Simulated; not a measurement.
# GaP (SC16): the structure under pressure

Aim: for GaP (SC16), follow the structure under pressure.

Method: DFT r2SCAN, scalar-relativistic, plane waves, PAW.

### 1 Starting point

It takes space group Pa-3 (No. 205, cubic). The conventional cell has a = 6.400 Å, b = 6.400 Å, c = 6.400 Å, α = 90.00°, β = 90.00°, γ = 90.00°. Around Ga (site symmetry 3) lie 4 P at 2.26 to 2.30 Å. Around P (site symmetry 3) lie 4 Ga at 2.26 to 2.30 Å.

As a file:

```cif
data_structure
_symmetry_space_group_name_H-M 'Pa-3'
_symmetry_Int_Tables_number 205
_cell_length_a 6.4000
_cell_length_b 6.4000
_cell_length_c 6.4000
_cell_angle_alpha 90.000
_cell_angle_beta 90.000
_cell_angle_gamma 90.000
_cell_volume 262.14
loop_
_atom_site_label
_atom_site_type_symbol
_atom_site_symmetry_multiplicity
_atom_site_Wyckoff_symbol
_atom_site_fract_x
_atom_site_fract_y
_atom_site_fract_z
_atom_site_occupancy
Ga1 Ga 8 c 0.15420 0.15420 0.15420 1
P1 P 8 c 0.64180 0.64180 0.64180 1
```

### 2 Cell and atoms relaxed at 22 GPa

input.yaml reads:

```yaml
crystal:
  lattice:
    - [6.4, 0.0, 0.0]
    - [0.0, 6.4, 0.0]
    - [0.0, 0.0, 6.4]
  atoms:
    - { symbol: Ga, position: [0.1542, 0.1542, 0.1542] }
    - { symbol: Ga, position: [0.8458, 0.8458, 0.8458] }
    - { symbol: Ga, position: [0.3458, 0.8458, 0.6542] }
    - { symbol: Ga, position: [0.6542, 0.1542, 0.3458] }
    - { symbol: Ga, position: [0.6542, 0.3458, 0.8458] }
    - { symbol: Ga, position: [0.3458, 0.6542, 0.1542] }
    - { symbol: Ga, position: [0.8458, 0.6542, 0.3458] }
    - { symbol: Ga, position: [0.1542, 0.3458, 0.6542] }
    - { symbol: P, position: [0.6418, 0.6418, 0.6418] }
    - { symbol: P, position: [0.3582, 0.3582, 0.3582] }
    - { symbol: P, position: [0.8582, 0.3582, 0.1418] }
    - { symbol: P, position: [0.1418, 0.6418, 0.8582] }
    - { symbol: P, position: [0.1418, 0.8582, 0.3582] }
    - { symbol: P, position: [0.8582, 0.1418, 0.6418] }
    - { symbol: P, position: [0.3582, 0.1418, 0.8582] }
    - { symbol: P, position: [0.6418, 0.8582, 0.1418] }
scf:
  occupations: { method: gaussian, width: 0.03 }
output:
  forces: true
  stress: true
  eigenvalues: true
  write_density: true
  write_potential: true
  elf: true
  volumetric_format: npy
hamiltonian:
  xc: r2scan
basis:
  ecutwfc: 500
kpoints:
  mp_grid: { grid: [6, 6, 6] }
relax:
  f_tol: 0.005
  max_steps: 60
  cell: { stress_tol: 0.05, p_target: 22 }
```

On the command line:

```console
$ dft run input.yaml --threads 4 --pin off --max-ram 10240MiB --backend cpu --events-out ev --progress --plain --runs-dir out
```

What it wrote:

```text
Warning: RAYON_NUM_THREADS=4 ignored (pool sized by the plan → 4); use --threads N
Engine: dft, x86_64-unknown-linux-gnu
Pseudopotentials: kind: paw
Pseudopotential: Ga, paw, valence charge 13, recommended cutoff 500 eV (meta_gga), Ga.paw
Pseudopotential: P, paw, valence charge 5, recommended cutoff 500 eV (meta_gga), P.paw
Functional definition: r2SCAN
  parameter k0 = 0.174
  parameter k1 = 0.065
  parameter a1 = 4.9479
  exchange = r2scan_x(k0 = k0, k1 = k1, a1 = a1)
  correlation = r2scan_c
Crystal: 16 atoms, lattice volume = 262.144 Å³
Basis set: ecut = 500 eV, 6667 PW (Γ), exchange–correlation on 192×192×192 points (64 copies of the dense FFT grid, shifted against one another)
Bands: 88, of which v1, the nominal top of the filled ones, is band 72 counted from 1 (71 counted from 0)
Symmetry: 24 space group operations
Space group: Pa-3 (ITA 205), of the structure as read, at distance tolerance 6.4e-5 Å
k-points: 24 of 216
Non-local potential: Ga, projectors of the file, l = 0: 2, l = 1: 2, l = 2: 3, l = 3: 1
Non-local potential: P, projectors of the file, l = 0: 2, l = 1: 2, l = 2: 2
PAW form: soft (Blöchl's): semilocal exchange-correlation on the pseudo side does not see the compensation charge
PAW frozen core: Ga, regenerated for the run's functional (the file was generated under x = pbe(κ = 0.804, μ = 0.2195149727645171), c = pbe(β = 0.06672455060314922))
PAW frozen core: P, regenerated for the run's functional (the file was generated under x = pbe(κ = 0.804, μ = 0.2195149727645171), c = pbe(β = 0.06672455060314922))
PAW one-centre angular grid: Ga, 590 points (default); XC on 160 Gauss nodes
PAW one-centre angular grid: P, 302 points (default); XC on 160 Gauss nodes
Initial density: superposition of atomic densities (neutral atoms: chi_scale 0, normalization atom), corrected by the library's trained network
Initial wavefunctions: pseudopotential atomic-orbital guess
Functional: x = r2scan, c = r2scan; τ floored in thin density (d = 2e-4 eV/Å³)
SCF iter   1: F=—  HF=-36399.145970 eV  |F-HF|=—  |Δ(HF+E_count)|=         —  Δρ=9.51e-3  dr2=1.36e-1  dr2_τ=9.84e-2  ethr=1.77e-3  ⟨swp⟩=8.1  Hψ=9343  notcnv=0  defer=13
preconditioner: auto → Resta (q_TF=auto, 2.469 Å⁻¹)  ε∞=4.4  [insulator: Δε(μ)=0.581 eV  Ē_g=15.027 eV  σ=0.030 eV  W_gap=1.00  n_scr=80 (ndim 8)  ℏωp=27.5 eV  f_vac=0.000  D(μ)=0.00/eV (n_scr^D=0)  ε∞_Penn≈4.4]
SCF iter   2: F=—  HF=-36399.330585 eV  |F-HF|=—  |Δ(HF+E_count)|=   1.85e-1  Δρ=3.06e-3  dr2=1.61e-2  dr2_τ=7.53e-4  ethr=9.45e-5  ⟨swp⟩=3.0  Hψ=4452  notcnv=0  defer=257
SCF iter   3: F=—  HF=-36399.328249 eV  |F-HF|=—  |Δ(HF+E_count)|=   2.34e-3  Δρ=2.43e-3  dr2=8.92e-3  dr2_τ=1.21e-4  ethr=1.12e-5  ⟨swp⟩=2.0  Hψ=3660  notcnv=0  defer=257
SCF iter   4: F=—  HF=-36399.328869 eV  |F-HF|=—  |Δ(HF+E_count)|=   6.20e-4  Δρ=5.05e-4  dr2=5.52e-4  dr2_τ=9.33e-6  ethr=6.20e-6  ⟨swp⟩=2.2  Hψ=2836  notcnv=0  defer=257
SCF iter   5: F=—  HF=-36399.328991 eV  |F-HF|=—  |Δ(HF+E_count)|=   1.22e-4  Δρ=1.25e-4  dr2=4.23e-5  dr2_τ=9.46e-7  ethr=3.83e-7  ⟨swp⟩=2.8  Hψ=3333  notcnv=0  defer=257
SCF iter   6: F=—  HF=-36399.329105 eV  |F-HF|=—  |Δ(HF+E_count)|=   1.13e-4  Δρ=1.93e-5  dr2=1.44e-6  dr2_τ=3.53e-8  ethr=2.94e-8  ⟨swp⟩=3.0  Hψ=3727  notcnv=0  defer=257
SCF iter   7: F=-36399.329105 eV  HF=-36399.329105 eV  |F-HF|=2.75e-8  |Δ(HF+E_count)|=   6.73e-7  Δρ=3.86e-6  dr2=3.90e-8  dr2_τ=1.38e-9  ethr=6.94e-11  ⟨swp⟩=17.0  Hψ=19522  notcnv=0
SCF 1 converged in 7 iterations: F = -36399.329105 eV  dr2 = 3.90e-8
relax step   1: F+E_penalty+E_count = -36399.32910522 eV  Δ(F+E_penalty+E_count) = +0.000e0 eV  max|allowed force component| = 1.096e-1 eV/Å  Δτ_max = 0.0000 Å  P = +15.124 GPa  Ω = 262.144 Å³  (7 SCF iters, dr2 threshold 1.00e-7 eV, accepted)
[... 15 lines left out ...]
relax step   2: F+E_penalty+E_count = -36397.91530620 eV  Δ(F+E_penalty+E_count) = +1.414e0 eV  max|allowed force component| = 6.868e-2 eV/Å  Δτ_max = 0.0316 Å  P = +22.625 GPa  Ω = 249.754 Å³  energy of the carried Pulay correction = +4.307e-3 eV  (7 SCF iters, dr2 threshold 1.60e-6 eV, accepted)
[... 9 lines left out ...]
relax step   3: F+E_penalty+E_count = -36398.00312646 eV  Δ(F+E_penalty+E_count) = -8.782e-2 eV  max|allowed force component| = 2.970e-2 eV/Å  Δτ_max = 0.0076 Å  P = +22.075 GPa  Ω = 250.359 Å³  energy of the carried Pulay correction = +4.092e-3 eV  (4 SCF iters, dr2 threshold 9.75e-7 eV, accepted)
[... 10 lines left out ...]
relax step   4: F+E_penalty+E_count = -36398.00064677 eV  Δ(F+E_penalty+E_count) = +2.480e-3 eV  max|allowed force component| = 1.459e-3 eV/Å  Δτ_max = 0.0063 Å  P = +21.996 GPa  Ω = 250.333 Å³  energy of the carried Pulay correction = +4.101e-3 eV  (6 SCF iters, dr2 threshold 5.51e-8 eV, accepted)
[... 11 lines left out ...]
relax step   5: F+E_penalty+E_count = -36397.99689539 eV  Δ(F+E_penalty+E_count) = +3.751e-3 eV  max|allowed force component| = 1.482e-3 eV/Å  Δτ_max = 0.0000 Å  P = +21.985 GPa  Ω = 250.333 Å³  stress off target by 1.46e-2 GPa  SCF on the basis re-selected at this cell (its energy is not comparable with the rows above)  (7 SCF iters)
basis re-selected at this cell: Δ(F+E_penalty+E_count) = +3.751e-3 eV, ΔP = -0.010 GPa vs the last step (what re-selecting the basis moved, of the pressure what is left beyond the Pulay correction that the steps carried, after the strain that the cell walked since its last selection, with what the two solves' SCF thresholds leave and, on support functions, any second-order correction that the steps lacked; it is no measure of the basis error at this ecutwfc). This SCF's stress stands 1.46e-2 GPa from its target on what of the cell is left free (relax.cell.stress_tol is 5.00e-2 GPa) and its largest allowed force component is 1.48e-3 eV/Å (relax.f_tol is 5.00e-3 eV/Å): within both
SCF converged after 7 iterations
Free energy (F): -36397.996895 eV
Harris-Foulkes:  -36397.996895 eV  (|F-HF|=1.46e-11)
Internal energy: -36397.996895 eV  (E = F + TS)
E sigma→0 (E₀):  -36397.996895 eV
Fermi energy:    11.407767 eV
--- Per-component energies (eV) ---
  E_band       = -91.574440
  E_kinetic    = 1532.777316
  E_local      = -15773.386526  (includes V_loc(G=0)·N_el)
  E_nonlocal   = 3681.484265
  E_hartree    = 7445.018497
  E_xc         = -992.476272
  E_vxc        = -1032.383883  (∫ρ·V_xc dr)
  E_paw        = -20625.648679  (= ΣΔE_a)
  E_vpaw       = -3439.106097  (= ΣTr[D̂ρ^β])
  E_aug_tail   = -0.000318  (compensation charges beyond the density's cutoff)
  E_vtau       = 49.003706  (kinetic-family band-sum trace: ∫τ·v_τ [+ j·A + Jᵃ·Aᵃ] dr)
  E_ewald      = -11659.813882
  E_core_change = -5.951296  (= ΣΔE_core)
  E_smearing   = -0.000000  (= −TS)
  E_closure    = 0.000000  (closes the sum)
  Σ components = -36397.996895   (vs F -36397.996895, Δ=0.00e0)
--- Forces (eV/Å), atoms counted from 1 ---
  atom   1  Ga    -0.00148181    -0.00148181    -0.00148181
  atom   2  Ga     0.00148181     0.00148181     0.00148181
  atom   3  Ga     0.00148181     0.00148181    -0.00148181
  atom   4  Ga    -0.00148181    -0.00148181     0.00148181
  atom   5  Ga    -0.00148181     0.00148181     0.00148181
  atom   6  Ga     0.00148181    -0.00148181    -0.00148181
  atom   7  Ga     0.00148181    -0.00148181     0.00148181
  atom   8  Ga    -0.00148181     0.00148181    -0.00148181
  atom   9  P     -0.00081846    -0.00081846    -0.00081846
  atom  10  P      0.00081846     0.00081846     0.00081846
  atom  11  P      0.00081846     0.00081846    -0.00081846
  atom  12  P     -0.00081846    -0.00081846     0.00081846
  atom  13  P     -0.00081846     0.00081846     0.00081846
  atom  14  P      0.00081846    -0.00081846    -0.00081846
  atom  15  P      0.00081846    -0.00081846     0.00081846
  atom  16  P     -0.00081846     0.00081846    -0.00081846
  max |Σ_I F_I| component: 1.55e-17 eV/Å
--- Stress (GPa, compression-positive) ---
       21.985428      -0.000000       0.000000
       -0.000000      21.985428      -0.000000
        0.000000      -0.000000      21.985428
  P = ⅓ Tr σ = 21.9854 GPa (219.854 kbar)
--- Band table (eV; the first three rows and the last of 24) ---
  k-point 0: bands = ["-5.0860", "-5.0860", "-5.0860", "-5.0809", "-5.0083", "-5.0083", "-5.0083", "-4.8728", "-4.8592", "-4.8592", "-4.8592", "-4.8421", "-4.8421", "-4.8421", "-4.8328", "-4.8328", "-4.8296", "-4.8296", "-4.8296", "-4.7965", "-4.7965", "-4.7965", "-4.7830", "-4.7830", "-4.7673", "-4.7673", "-4.7673", "-4.7289", "-4.7289", "-4.7289", "-4.7215", "-4.7215", "-4.7139", "-4.7139", "-4.7139", "-4.7067", "-4.7067", "-4.6882", "-4.6882", "-4.6882", "-4.3156", "-1.3719", "-1.3719", "-1.3719", "-0.4971", "-0.4971", "-0.4971", "0.5067", "2.5695", "2.5695", "2.5695", "3.6358", "3.6358", "3.6358", "5.1325", "5.1325", "5.9367", "6.0973", "6.0973", "6.0973", "6.8605", "6.8605", "6.8605", "7.7614", "7.7614", "7.7614", "8.6438", "9.0366", "9.0366", "11.1297", "11.1297", "11.1297", "11.6840", "14.0687", "14.0687", "14.0687", "14.7235", "14.8805", "14.8805", "14.8805", "15.0675", "15.0675", "15.0675", "15.1980", "15.1980", "15.1980", "16.1618", "16.9233"]
[... 3 lines left out ...]
--- Relaxed structure (4 steps of the walk, 4 accepted, 1 SCFs on fresh bases) ---
  F+E_penalty+E_count = -36397.99689539 eV   max|allowed force component| = 1.482e-3 eV/Å   (the final SCF, on the basis selected at the relaxed cell)
  cell:  # Å, volume = 250.3327 Å³
    - [6.302398880926811, 9.244463733058732e-33, 2.5679065925163143e-34]
    - [9.372859062684547e-33, 6.302398880926811, 0.0]
    - [7.703719777548943e-34, 0.0, 6.302398880926811]
  atoms:
    - { symbol: Ga, position: [0.1533558088799775, 0.1533558088799775, 0.1533558088799775] }
    - { symbol: Ga, position: [0.8466441911200224, 0.8466441911200224, 0.8466441911200224] }
    - { symbol: Ga, position: [0.3466441911200224, 0.8466441911200224, 0.6533558088799775] }
    - { symbol: Ga, position: [0.6533558088799775, 0.1533558088799775, 0.3466441911200224] }
    - { symbol: Ga, position: [0.6533558088799775, 0.3466441911200224, 0.8466441911200224] }
    - { symbol: Ga, position: [0.3466441911200224, 0.6533558088799775, 0.15335580887997746] }
    - { symbol: Ga, position: [0.8466441911200224, 0.6533558088799775, 0.3466441911200224] }
    - { symbol: Ga, position: [0.1533558088799775, 0.3466441911200224, 0.6533558088799775] }
    - { symbol: P, position: [0.639359549140712, 0.639359549140712, 0.639359549140712] }
    - { symbol: P, position: [0.36064045085928786, 0.36064045085928786, 0.36064045085928786] }
    - { symbol: P, position: [0.8606404508592879, 0.36064045085928786, 0.13935954914071205] }
    - { symbol: P, position: [0.13935954914071205, 0.639359549140712, 0.8606404508592879] }
    - { symbol: P, position: [0.13935954914071205, 0.8606404508592879, 0.36064045085928786] }
    - { symbol: P, position: [0.8606404508592879, 0.13935954914071205, 0.639359549140712] }
    - { symbol: P, position: [0.36064045085928786, 0.13935954914071205, 0.8606404508592879] }
    - { symbol: P, position: [0.639359549140712, 0.8606404508592879, 0.13935954914071205] }
```

Wall time 2 min (4 threads of Intel Xeon Platinum 8259CL at 2.50GHz (Skylake/Cascade Lake), shared host); peak memory 1.7 GiB.

Step by step:

| step | energy from step 1 (eV/cell) | largest force component (eV/Å) | pressure (GPa) | volume (Å³) |
| --- | --- | --- | --- | --- |
| 1 | 0.0000 | 0.1096 | 15.12 | 262.14 |
| 2 | 1.4138 | 0.0687 | 22.62 | 249.75 |
| 3 | 1.3260 | 0.0297 | 22.07 | 250.36 |
| 4 | 1.3285 | 0.0015 | 22.00 | 250.33 |
| 5 | 1.3322 | 0.0015 | 21.99 | 250.33 |

Step 1 is the start. Step 5 repeats the geometry before it on a plane-wave basis chosen anew for that cell, so its energy need not be comparable with the rows above.

«Before» is this run's own start.

|  | before | after | change |
| --- | --- | --- | --- |
| a (Å) | 6.400 | 6.302 | -1.5 % |
| b (Å) | 6.400 | 6.302 | -1.5 % |
| c (Å) | 6.400 | 6.302 | -1.5 % |
| volume (Å³/atom) | 16.38 | 15.65 | -4.5 % |
| shortest distance (Å) | 2.261 | 2.262 | 0.0 % |
| space group (0.01 Å) | Pa-3 | Pa-3 | same |

The run keeps the 24 symmetry operations of the start, so it could not have lowered the symmetry.

Density in a lattice plane of the grid's cell (edges 6.30 and 6.30 Å, at 0.139 of the third edge), which holds Ga and P.

Ten even steps from '0' (0.07 e/Å³) to '9' (35.38 e/Å³):
```
000000000000000000000000
000000000000000000000000
000000000000000000000000
000000000000000000000000
000000000000000000000000
000000000000000000000000
000000000000000000000000
000000000000000000000000
000000000000000000000000
000000000000000000000000
000000000000000000000000
000000000000000231000000
000000000000001893000000
000000000000001341000000
000000000000000000000000
001341000000000000000000
001893000000000000000000
000231000000000000000000
000000000000000000000000
000000000000000000000000
```
Columns run along the first of these edges and rows up along the second, over one cell in 24 and 20 even steps from the bottom left corner. Atoms in the plane (fractional): Ga at (0.15, 0.15), Ga at (0.65, 0.35), P at (0.86, 0.64), P at (0.36, 0.86).

ELF in the same plane.

Values, 12 rows by 12 columns:
```
0.06 0.18 0.64 0.82 0.25 0.39 0.84 0.45 0.13 0.13 0.12 0.08
0.18 0.11 0.54 0.68 0.03 0.16 0.82 0.45 0.24 0.50 0.59 0.45
0.61 0.24 0.44 0.79 0.73 0.64 0.61 0.24 0.44 0.79 0.73 0.64
0.82 0.45 0.24 0.50 0.59 0.45 0.18 0.11 0.54 0.68 0.03 0.16
0.84 0.45 0.13 0.13 0.12 0.08 0.06 0.18 0.64 0.82 0.25 0.39
0.60 0.16 0.06 0.06 0.08 0.15 0.26 0.25 0.36 0.78 0.88 0.78
0.10 0.08 0.11 0.15 0.24 0.43 0.32 0.17 0.07 0.26 0.48 0.32
0.10 0.22 0.26 0.34 0.40 0.46 0.28 0.07 0.09 0.17 0.23 0.10
0.24 0.23 0.16 0.26 0.36 0.27 0.24 0.23 0.16 0.26 0.36 0.27
0.28 0.07 0.09 0.17 0.23 0.10 0.10 0.22 0.26 0.34 0.40 0.46
0.32 0.17 0.07 0.26 0.48 0.32 0.10 0.08 0.11 0.15 0.24 0.43
0.26 0.25 0.36 0.78 0.88 0.78 0.60 0.16 0.06 0.06 0.08 0.15
```
Columns run along the first of these edges and rows up along the second, over one cell in 12 and 12 even steps from the bottom left corner. Atoms in the plane (fractional): Ga at (0.15, 0.15), Ga at (0.65, 0.35), P at (0.86, 0.64), P at (0.36, 0.86).

Both are smooth fields of the valence electrons: close to the nuclei they are not physical.

Maxima of ELF outside the ion cores: 0.91 on the P–Ga line, 0.9 Å from P.

(Part 1 of 3 ends here.)
